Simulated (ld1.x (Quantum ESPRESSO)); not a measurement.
**Cr: generating and testing an RRKJ potential**

Task: generate the file, and judge it by its errors in other configurations, its logarithmic derivatives, its ghosts and its cutoff.

Method: ld1.x (Quantum ESPRESSO) 7.5, PBEsol, scalar-relativistic.

**1. Settings**

The settings as typed:

```
element                 : chromium (Cr, Z = 24)
type                    : norm-conserving RRKJ (Kleinman–Bylander form)
frozen core             : [Ar]
valence charge          : 6
reference configuration : 3d5 4s1 4p0
partial waves           : 4s (bound): rc 2.55 bohr; 3d (bound): rc 0.95 bohr; 4p (bound, empty): rc 2.90 bohr
local potential         : the p channel
core correction         : not asked for
```

The nodes and maxima of the atom's own shells, from an earlier all-electron run, set the scale for the radii.

All-electron outer shells of the reference configuration (PBEsol, scalar-relativistic, ld1.x):

```json
{"shell": "3s", "level (eV)": "-73.77", "outermost node (bohr)": "0.36", "outermost maximum (bohr)": "0.78"}
{"shell": "3p", "level (eV)": "-45.34", "outermost node (bohr)": "0.33", "outermost maximum (bohr)": "0.80"}
{"shell": "4s", "level (eV)": "-4.02", "outermost node (bohr)": "1.12", "outermost maximum (bohr)": "2.74"}
{"shell": "3d", "level (eV)": "-2.93", "outermost node (bohr)": "–", "outermost maximum (bohr)": "0.84"}
{"shell": "4p", "level (eV)": "-0.95", "outermost node (bohr)": "1.25", "outermost maximum (bohr)": "3.89"}
```

**2. Generating the potential**

File Cr.in:

```
 &input
   title='Cr', zed=24., rel=1, dft='PBESOL', iswitch=3,
   config='[Ar] 3d5 4s1 4p0',
   nld=3, rlderiv=3.15, eminld=-2.0, emaxld=5.0, deld=0.02
 /
 &inputp
   pseudotype=2, tm=.false., rho0=0.001, lloc=1,
   nlcc=.false.,
   file_pseudopw='Cr.UPF', file_wfcaegen='ae.wfc', file_wfcncgen='nc.wfc', file_beta='beta', file_chi='chi'
 /
3
4S  1  0   1.00   0.00  2.55  2.55  0.0
3D  3  2   5.00   0.00  0.95  0.95  0.0
4P  2  1   0.00   0.00  2.90  2.90  0.0
 &test
   configts(1)='3d5 4s1 4p0'
 /
```

Command:

```
$ ld1.x < Cr.in > Cr.out
```

The output, Cr.out (without the banner and most projector matrices):

```text
     Program LD1 v.7.5
     --------------------------- All-electron run ----------------------------

     Cr
     scalar relativistic calculation

     atomic number is 24.00
     dft =PBESOL   lsd =0 sic =0 latt =0  beta=0.20 tr2=1.0E-14
     Exchange-correlation= PBESOL
                           (   1   4  10   8   0   0   0)
     mesh =1183 r(mesh) =  99.18097 a.u. xmin = -7.00 dx = 0.01250
     1 Ry =  13.60569312 eV, c = 137.03599908

     n l     nl                  e(Ry)          e(Ha)          e(eV)
     1 0     1S 1( 2.00)      -431.7567      -215.8784     -5874.3496
     2 0     2S 1( 2.00)       -48.9749       -24.4874      -666.3373
     2 1     2P 1( 6.00)       -41.1803       -20.5902      -560.2872
     3 0     3S 1( 2.00)        -5.4221        -2.7110       -73.7710
     3 1     3P 1( 6.00)        -3.3322        -1.6661       -45.3368
     3 2     3D 1( 5.00)        -0.2152        -0.1076        -2.9284
     4 0     4S 1( 1.00)        -0.2951        -0.1476        -4.0155
     4 1     4P 1( 0.00)        -0.0701        -0.0351        -0.9541

     final scf error:  1.2E-15 reached in  32 iterations

     Etot =   -2098.907094 Ry,   -1049.453547 Ha,  -28557.085811 eV

     Ekin =    2119.885858 Ry,    1059.942929 Ha,   28842.516434 eV
     Encl =   -5011.254271 Ry,   -2505.627136 Ha,  -68181.587773 eV
     Eh   =     887.483924 Ry,     443.741962 Ha,   12074.833926 eV
     Exc  =     -95.022605 Ry,     -47.511302 Ha,   -1292.848398 eV

     normalization and overlap integrals

     s(1S/1S) =  1.000000  <r> =   0.0636  <r2> =    0.0054  r(max) =   0.0417
     s(2S/2S) =  1.000000  <r> =   0.2934  <r2> =    0.1017  r(max) =   0.2428
     s(2P/2P) =  1.000000  <r> =   0.2600  <r2> =    0.0832  r(max) =   0.1988
     s(3S/3S) =  1.000000  <r> =   0.9027  <r2> =    0.9420  r(max) =   0.7764
     s(3P/3P) =  1.000000  <r> =   0.9667  <r2> =    1.1055  r(max) =   0.7961
     s(3D/3D) =  1.000000  <r> =   1.5149  <r2> =    3.3146  r(max) =   0.8369
     s(4S/4S) =  1.000000  <r> =   3.4161  <r2> =   13.6160  r(max) =   2.7441
     s(4P/4P) =  1.000000  <r> =   5.1972  <r2> =   32.6634  r(max) =   3.8940

     ------------------------ End of All-electron run ------------------------

     --------------------- Generating NC pseudopotential ---------------------

      Generating local pot.: lloc=1, matching radius rcloc =   2.9000

      Wfc   4S  rcut= 2.578  Estimated cut-off energy=        6.56 Ry
      Using 4 Bessel functions for this wfc, rho(0) = 0.001
      This function has    0 nodes for 0 < r <    2.578

      Wfc   3D  rcut= 0.948  Estimated cut-off energy=      256.08 Ry
      This function has    0 nodes for 0 < r <    0.948

     ------------------- End of pseudopotential generation -------------------

     [... the all-electron block is printed once more ...]


     Computing logarithmic derivative in   3.16837
     Message from routine run_pseudo:
     Warning: convergence not achieved
     Computing logarithmic derivative in   3.16837
     Computing the partial wave expansion
     R is outside the sphere for l=    0 j= 0.00
       no projector for channel:   1
     R is outside the sphere for l=    2 j= 0.00

     ---------------------- Testing the pseudopotential ----------------------

     Cr
     scalar relativistic calculation

     atomic number is 24.00   valence charge is  6.00
     dft =PBESOL   lsd =0 sic =0 latt =0  beta=0.20 tr2=1.0E-14
     mesh =1183 r(mesh) =  99.18097 xmin = -7.00 dx = 0.01250

     n l     nl             e AE (Ry)        e PS (Ry)    De AE-PS (Ry)
     3 2     3D   1( 5.00)       -0.21523       -0.21523        0.00000
     1 0     4S   1( 1.00)       -0.29513       -0.29513        0.00000
     2 1     4P   1( 0.00)       -0.07013       -0.07013       -0.00000

     eps = 4.6E-12  iter =201

     Etot =   -2098.907094 Ry,   -1049.453547 Ha,  -28557.085811 eV
     Etotps =   -19.413719 Ry,      -9.706860 Ha,    -264.137106 eV

     Ekin =      44.095424 Ry,      22.047712 Ha,     599.948801 eV
     Encl =     -34.636965 Ry,     -17.318483 Ha,    -471.259923 eV
     Ehrt =      19.474499 Ry,       9.737249 Ha,     264.964055 eV
     Ecxc =      -4.733308 Ry,      -2.366654 Ha,     -64.399932 eV
     Epseu=     -43.613368 Ry,     -21.806684 Ha,    -593.390108 eV

     ---------------------- End of pseudopotential test ----------------------
```

Wall time 2.2 s (1 thread of Neoverse-V2, shared host). (Generation and the later configuration tests together.)

Partial waves on a coarse radial grid (AE all-electron, PS pseudo):

```
r (bohr)    4s AE   4s PS
   0.145   0.1178  0.0161
   0.290   0.0820  0.0316
   0.435  -0.1104  0.0465
   0.580  -0.2293  0.0623
   0.725  -0.2423  0.0812
   0.870  -0.1810  0.1061
   1.015  -0.0815  0.1397
   1.160   0.0304  0.1829
   1.305   0.1398  0.2349
   1.450   0.2390  0.2930
   1.595   0.3247  0.3529
   1.740   0.3962  0.4103
   1.885   0.4540  0.4611
   2.030   0.4992  0.5030
   2.175   0.5332  0.5351
   2.320   0.5576  0.5583
   2.465   0.5736  0.5736
   2.610   0.5824  0.5824
   2.755   0.5850  0.5850
   2.900   0.5825  0.5825
   3.045   0.5757  0.5757
   3.190   0.5654  0.5654
   3.335   0.5521  0.5521
   3.480   0.5366  0.5366
   3.625   0.5193  0.5193
   3.770   0.5006  0.5006
```

**3. Transferability test**

File Cr.test.in:

```
 &input
   title='Cr', zed=24., rel=1, dft='PBESOL', iswitch=2,
   config='[Ar] 3d5 4s1 4p0'
 /
 &test
   file_pseudo='Cr.UPF', nconf=8,
   configts(1)='3d5 4s1 4p0',
   configts(2)='3d5 4s0 4p0',
   configts(3)='3d4 4s0 4p0',
   configts(4)='3d3 4s0 4p0',
   configts(5)='3d4 4s2 4p0',
   configts(6)='3d5 4s0.5 4p0',
   configts(7)='3d4 4s1 4p0',
   configts(8)='3d4 4s1 4p1'
 /
```

Command:

```
$ ld1.x < Cr.test.in > Cr.test.out
```

Cr.test.out, the pseudopotential blocks, each with the warnings that came before it:

```text
     Warning: convergence not achieved
     ---------------------- Testing the pseudopotential ----------------------

     Cr
     scalar relativistic calculation

     atomic number is 24.00   valence charge is  6.00
     dft =PBESOL   lsd =0 sic =0 latt =0  beta=0.20 tr2=1.0E-14
     mesh =1183 r(mesh) =  99.18097 xmin = -7.00 dx = 0.01250

     n l     nl             e AE (Ry)        e PS (Ry)    De AE-PS (Ry)
     3 2     3D   1( 5.00)       -0.21523       -0.21523        0.00000
     1 0     4S   1( 1.00)       -0.29513       -0.29513        0.00000
     2 1     4P   1( 0.00)       -0.07013       -0.07013       -0.00000

     eps = 4.3E-12  iter =201

     Etot =   -2098.907094 Ry,   -1049.453547 Ha,  -28557.085811 eV
     Etotps =   -19.413719 Ry,      -9.706860 Ha,    -264.137106 eV

     Ekin =      44.095424 Ry,      22.047712 Ha,     599.948801 eV
     Encl =     -34.636965 Ry,     -17.318483 Ha,    -471.259923 eV
     Ehrt =      19.474499 Ry,       9.737249 Ha,     264.964055 eV
     Ecxc =      -4.733308 Ry,      -2.366654 Ha,     -64.399932 eV
     Epseu=     -43.613368 Ry,     -21.806684 Ha,    -593.390108 eV

     ---------------------- End of pseudopotential test ----------------------

     ---------------------- Testing the pseudopotential ----------------------

     Cr
     scalar relativistic calculation

     atomic number is 24.00   valence charge is  6.00
     dft =PBESOL   lsd =0 sic =0 latt =0  beta=0.20 tr2=1.0E-14
     mesh =1183 r(mesh) =  99.18097 xmin = -7.00 dx = 0.01250

     n l     nl             e AE (Ry)        e PS (Ry)    De AE-PS (Ry)
     3 2     3D   1( 5.00)       -0.72348       -0.71717       -0.00630  !
     1 0     4S   1( 0.00)       -0.72336       -0.72578        0.00242
     2 1     4P   1( 0.00)       -0.43085       -0.43175        0.00090

     eps = 5.7E-15  iter = 10

     Etot =   -2098.401970 Ry,   -1049.200985 Ha,  -28550.213258 eV
     Etotps =   -18.907740 Ry,      -9.453870 Ha,    -257.252903 eV
     dEtot_ae =       0.505123 Ry
     dEtot_ps =       0.505980 Ry,   Delta E=      -0.000856 Ry

     Ekin =      45.439172 Ry,      22.719586 Ha,     618.231423 eV
     Encl =     -31.361106 Ry,     -15.680553 Ha,    -426.689590 eV
     Ehrt =      16.674927 Ry,       8.337463 Ha,     226.873935 eV
     Ecxc =      -4.491964 Ry,      -2.245982 Ha,     -61.116289 eV
     Epseu=     -45.168767 Ry,     -22.584383 Ha,    -614.552383 eV

     ---------------------- End of pseudopotential test ----------------------

     Warning: n=1, l=0 expected 0 nodes, found 1
     ---------------------- Testing the pseudopotential ----------------------

     Cr
     scalar relativistic calculation

     atomic number is 24.00   valence charge is  6.00
     dft =PBESOL   lsd =0 sic =0 latt =0  beta=0.20 tr2=1.0E-14
     mesh =1183 r(mesh) =  99.18097 xmin = -7.00 dx = 0.01250

     n l     nl             e AE (Ry)        e PS (Ry)    De AE-PS (Ry)
     3 2     3D   1( 4.00)       -1.67673       -1.71479        0.03806  !
     1 0     4S   1( 0.00)       -1.35405       -1.54798        0.19393  !
     2 1     4P   1( 0.00)       -0.97237       -0.96504       -0.00733  !

     eps = 3.7E-16  iter =  9

     Etot =   -2097.224933 Ry,   -1048.612467 Ha,  -28534.198853 eV
     Etotps =   -17.718669 Ry,      -8.859335 Ha,    -241.074776 eV
     dEtot_ae =       1.682160 Ry
     dEtot_ps =       1.695050 Ry,   Delta E=      -0.012890 Ry

     Ekin =      41.268089 Ry,      20.634044 Ha,     561.480948 eV
     Encl =     -26.091082 Ry,     -13.045541 Ha,    -354.987250 eV
     Ehrt =      11.979812 Ry,       5.989906 Ha,     162.993648 eV
     Ecxc =      -3.741529 Ry,      -1.870764 Ha,     -50.906092 eV
     Epseu=     -41.133960 Ry,     -20.566980 Ha,    -559.656031 eV

     ---------------------- End of pseudopotential test ----------------------

     Warning: n=3, l=2 expected 0 nodes, found 1
     ---------------------- Testing the pseudopotential ----------------------

     Cr
     scalar relativistic calculation

     atomic number is 24.00   valence charge is  6.00
     dft =PBESOL   lsd =0 sic =0 latt =0  beta=0.20 tr2=1.0E-14
     mesh =1183 r(mesh) =  99.18097 xmin = -7.00 dx = 0.01250

     n l     nl             e AE (Ry)        e PS (Ry)    De AE-PS (Ry)
     3 2     3D   1( 3.00)       -2.87214       -2.97581        0.10367  !
     1 0     4S   1( 0.00)       -2.10962       -2.10962        0.00000
     2 1     4P   1( 0.00)       -1.64511       -1.63396       -0.01116  !

     eps = 6.5E-17  iter =  9

     Etot =   -2094.968151 Ry,   -1047.484076 Ha,  -28503.493771 eV
     Etotps =   -15.390576 Ry,      -7.695288 Ha,    -209.399449 eV
     dEtot_ae =       3.938942 Ry
     dEtot_ps =       4.023144 Ry,   Delta E=      -0.084201 Ry

     Ekin =      34.071356 Ry,      17.035678 Ha,     463.564411 eV
     Encl =     -20.030401 Ry,     -10.015201 Ha,    -272.527490 eV
     Ehrt =       7.287473 Ry,       3.643737 Ha,      99.151124 eV
     Ecxc =      -2.776728 Ry,      -1.388364 Ha,     -37.779303 eV
     Epseu=     -33.942276 Ry,     -16.971138 Ha,    -461.808190 eV

     ---------------------- End of pseudopotential test ----------------------

     Warning: convergence not achieved
     ---------------------- Testing the pseudopotential ----------------------

     Cr
     scalar relativistic calculation

     atomic number is 24.00   valence charge is  6.00
     dft =PBESOL   lsd =0 sic =0 latt =0  beta=0.20 tr2=1.0E-14
     mesh =1183 r(mesh) =  99.18097 xmin = -7.00 dx = 0.01250

     n l     nl             e AE (Ry)        e PS (Ry)    De AE-PS (Ry)
     3 2     3D   1( 4.00)       -0.44218       -0.41249       -0.02970  !
     1 0     4S   1( 2.00)       -0.36221       -0.34518       -0.01703  !
     2 1     4P   1( 0.00)       -0.10217       -0.09024       -0.01192  !

     eps = 5.4E-13  iter =201

     Etot =   -2098.913967 Ry,   -1049.456984 Ha,  -28557.179328 eV
     Etotps =   -19.417733 Ry,      -9.708866 Ha,    -264.191713 eV
     dEtot_ae =      -0.006873 Ry
     dEtot_ps =      -0.004013 Ry,   Delta E=      -0.002860 Ry

     Ekin =      38.954512 Ry,      19.477256 Ha,     530.003142 eV
     Encl =     -33.915971 Ry,     -16.957985 Ha,    -461.450290 eV
     Ehrt =      18.438107 Ry,       9.219054 Ha,     250.863226 eV
     Ecxc =      -4.496022 Ry,      -2.248011 Ha,     -61.171490 eV
     Epseu=     -38.398360 Ry,     -19.199180 Ha,    -522.436300 eV

     ---------------------- End of pseudopotential test ----------------------

     Warning: convergence not achieved
     ---------------------- Testing the pseudopotential ----------------------

     Cr
     scalar relativistic calculation

     atomic number is 24.00   valence charge is  6.00
     dft =PBESOL   lsd =0 sic =0 latt =0  beta=0.20 tr2=1.0E-14
     mesh =1183 r(mesh) =  99.18097 xmin = -7.00 dx = 0.01250

     n l     nl             e AE (Ry)        e PS (Ry)    De AE-PS (Ry)
     3 2     3D   1( 5.00)       -0.45675       -0.45265       -0.00410
     1 0     4S   1( 0.50)       -0.50322       -0.50384        0.00062
     2 1     4P   1( 0.00)       -0.24266       -0.24314        0.00048

     eps = 2.8E-12  iter =201

     Etot =   -2098.708153 Ry,   -1049.354077 Ha,  -28554.379090 eV
     Etotps =   -19.214601 Ry,      -9.607301 Ha,    -261.427970 eV
     dEtot_ae =       0.198940 Ry
     dEtot_ps =       0.199118 Ry,   Delta E=      -0.000177 Ry

     Ekin =      44.684616 Ry,      22.342308 Ha,     607.965172 eV
     Encl =     -33.086677 Ry,     -16.543339 Ha,    -450.167179 eV
     Ehrt =      18.092536 Ry,       9.046268 Ha,     246.161492 eV
     Ecxc =      -4.613825 Ry,      -2.306913 Ha,     -62.774292 eV
     Epseu=     -44.291251 Ry,     -22.145625 Ha,    -602.613163 eV

     ---------------------- End of pseudopotential test ----------------------

     Warning: convergence not achieved
     ---------------------- Testing the pseudopotential ----------------------

     Cr
     scalar relativistic calculation

     atomic number is 24.00   valence charge is  6.00
     dft =PBESOL   lsd =0 sic =0 latt =0  beta=0.20 tr2=1.0E-14
     mesh =1183 r(mesh) =  99.18097 xmin = -7.00 dx = 0.01250

     n l     nl             e AE (Ry)        e PS (Ry)    De AE-PS (Ry)
     3 2     3D   1( 4.00)       -1.01642       -0.93100       -0.08542  !
     1 0     4S   1( 1.00)       -0.83831       -0.81448       -0.02383  !
     2 1     4P   1( 0.00)       -0.51406       -0.48021       -0.03385  !

     eps = 7.4E-14  iter =201

     Etot =   -2098.318407 Ry,   -1049.159204 Ha,  -28549.076322 eV
     Etotps =   -18.844029 Ry,      -9.422015 Ha,    -256.386079 eV
     dEtot_ae =       0.588687 Ry
     dEtot_ps =       0.569690 Ry,   Delta E=       0.018997 Ry

     Ekin =      39.361022 Ry,      19.680511 Ha,     535.533988 eV
     Encl =     -30.580647 Ry,     -15.290323 Ha,    -416.070898 eV
     Ehrt =      15.576507 Ry,       7.788253 Ha,     211.929169 eV
     Ecxc =      -4.218293 Ry,      -2.109147 Ha,     -57.392806 eV
     Epseu=     -38.982618 Ry,     -19.491309 Ha,    -530.385533 eV

     ---------------------- End of pseudopotential test ----------------------

     Warning: convergence not achieved
     ---------------------- Testing the pseudopotential ----------------------

     Cr
     scalar relativistic calculation

     atomic number is 24.00   valence charge is  6.00
     dft =PBESOL   lsd =0 sic =0 latt =0  beta=0.20 tr2=1.0E-14
     mesh =1183 r(mesh) =  99.18097 xmin = -7.00 dx = 0.01250

     n l     nl             e AE (Ry)        e PS (Ry)    De AE-PS (Ry)
     3 2     3D   1( 4.00)       -0.54787       -0.52073       -0.02714  !
     1 0     4S   1( 1.00)       -0.42843       -0.42147       -0.00696  !
     2 1     4P   1( 1.00)       -0.15516       -0.14559       -0.00957  !

     eps = 4.2E-13  iter =201

     Etot =   -2098.647195 Ry,   -1049.323598 Ha,  -28553.549710 eV
     Etotps =   -19.153019 Ry,      -9.576510 Ha,    -260.590100 eV
     dEtot_ae =       0.259899 Ry
     dEtot_ps =       0.260700 Ry,   Delta E=      -0.000802 Ry

     Ekin =      39.570918 Ry,      19.785459 Ha,     538.389771 eV
     Encl =     -33.227262 Ry,     -16.613631 Ha,    -452.079925 eV
     Ehrt =      17.834811 Ry,       8.917405 Ha,     242.654961 eV
     Ecxc =      -4.405482 Ry,      -2.202741 Ha,     -59.939638 eV
     Epseu=     -38.926004 Ry,     -19.463002 Ha,    -529.615269 eV

     ---------------------- End of pseudopotential test ----------------------
```

Energies count from the reference configuration 3d5 4s1 4p0; the error is all-electron less pseudo. A star marks tests that logged a warning.

```csv
valence configuration,charge,ΔE all-electron (eV),error AE − PS (meV)
3d5 4s0 4p0,+1,6.873,-12
3d4 4s0 4p0 *,+2,22.887,-175
3d3 4s0 4p0 *,+3,53.592,-1146
3d4 4s2 4p0 *,0,-0.094,-39
3d5 4s0.5 4p0 *,+0.5,2.707,-2.4
3d4 4s1 4p0 *,+1,8.009,+258
3d4 4s1 4p1 *,0,3.536,-11
```

**4. Logarithmic derivatives**

Taken from the files of the generation run. The phase is arctan(r·u′/u) with u = r·R, unwrapped, with energies in Ry. A pole is an energy at which the radial function vanishes at the test radius. The pseudo phase is shifted by a multiple of π to meet the all-electron one at the reference energy. Levels narrower than the energy grid can be missing from the poles. The last column is the largest difference on the grid between −1 and +1 Ry.

| channel | radius (bohr) | reference (Ry) | poles AE | poles PS | window around the reference with phases within 0.05 rad (Ry) | largest difference near zero (rad) |
| --- | --- | --- | --- | --- | --- | --- |
| s | 3.17 | -0.30 | 0.81 | 0.05, 1.22 | below -0.1 | 3.066 |
| p | 3.17 | -0.07 | 1.55 | 1.46 | below 2.3 | 0.011 |
| d | 3.17 | -0.22 | -0.11, 2.89 | -0.10, 3.96 | below 0.3 | 0.268 |

Phases (rad) along the scan:

```
E (Ry)    s AE    s PS    p AE    p PS
 -2.00   1.302   1.298   1.330   1.328
 -1.52   1.237   1.230   1.288   1.286
 -1.04   1.097   1.084   1.216   1.214
 -0.56   0.564   0.543   1.058   1.057
 -0.08  -1.022  -1.079   0.501   0.501
  0.40  -1.448  -4.479  -0.937  -0.945
  0.88  -1.586  -4.652  -1.386  -1.397
  1.36  -1.673  -4.732  -1.534  -1.550
  1.84  -1.761  -4.788  -1.619  -1.645
  2.32  -1.898  -4.840  -1.693  -1.745
  2.80  -2.263  -4.900  -1.785  -1.930
  3.28  -3.592  -4.988  -1.959  -2.765
  3.76  -4.317  -5.157  -2.583  -4.244
  4.24  -4.509  -5.644  -4.029  -4.521
  4.72  -4.595  -6.864  -4.426  -4.620
```

**5. Cutoff and ghost test in a Bessel basis**

A separate test, outside the generator: the pseudo-atom's Hamiltonian at the reference potential is diagonalised in spherical Bessel functions j_l(qr) that vanish at 20 bohr, with q² up to the cutoff.

All-electron valence levels (Ry): 4s -0.2951, 3d -0.2152, 4p -0.0701. The lowest levels of each channel (Ry) by cutoff; the last column sums, over occupied levels, occupation times the distance from the level at 400 Ry. A positive value at high cutoff is not a bound level.

```
cutoff (Ry)     s #1     d #1     p #1    f #1  Σ f·Δε (mRy)
          8  -0.2930   0.0534  -0.0700  0.1065        1345.8
         21  -0.2949   0.0533  -0.0701  0.1065        1343.2
         45  -0.2951   0.0525  -0.0701  0.1065        1339.0
         70  -0.2951   0.0414  -0.0701  0.1065        1283.4
        120  -0.2951  -0.1885  -0.0701  0.1065         134.0
        160  -0.2951  -0.2143  -0.0701  0.1065           5.1
        180  -0.2951  -0.2152  -0.0701  0.1065           0.5
        230  -0.2951  -0.2153  -0.0701  0.1065           0.2
        400  -0.2951  -0.2153  -0.0701  0.1065           0.0
```

The sum stays within 10 mRy from 160 Ry and within 1 mRy from 180 Ry. The sum leaves out empty levels, which can need more. Ghost test: no level below the all-electron spectrum of its channel (s, d, p, f tested).

**6. Results**

| quantity | value |
| --- | --- |
| cutoffs for 10 and 1 mRy, occupied levels | 160 Ry and 180 Ry |
| bound ghosts | none found |
| largest test error (AE − PS) | -1146 meV, for 3d3 4s0 4p0 (one of 7 tests with a warning) |
| largest phase difference near zero energy, channels read | 3.066 rad |

The worst unpolarised test, 3d3 4s0 4p0, is off by 1146 meV on 53.6 eV; by total energies transferability rates as poor. That test lies far up in energy; among those under 40 eV, nearer to bonding, the largest error is 258 meV. By its cutoff, 160 Ry for the looser tolerance, it is very hard. The slowest occupied level is 3d: taken alone it needs 180 Ry to come within 1 mRy, against 18 Ry for 4s. It is free of bound ghosts as far as tested. Near zero energy the largest phase difference among the channels read is 3.07 rad, in the s channel. A step near π is an extra or missing state, not a misfit of shape. The pseudo curves have a pole with no partner nearby in the atom's: s at 0.05 Ry. At positive energy that is a spurious or a displaced resonance.
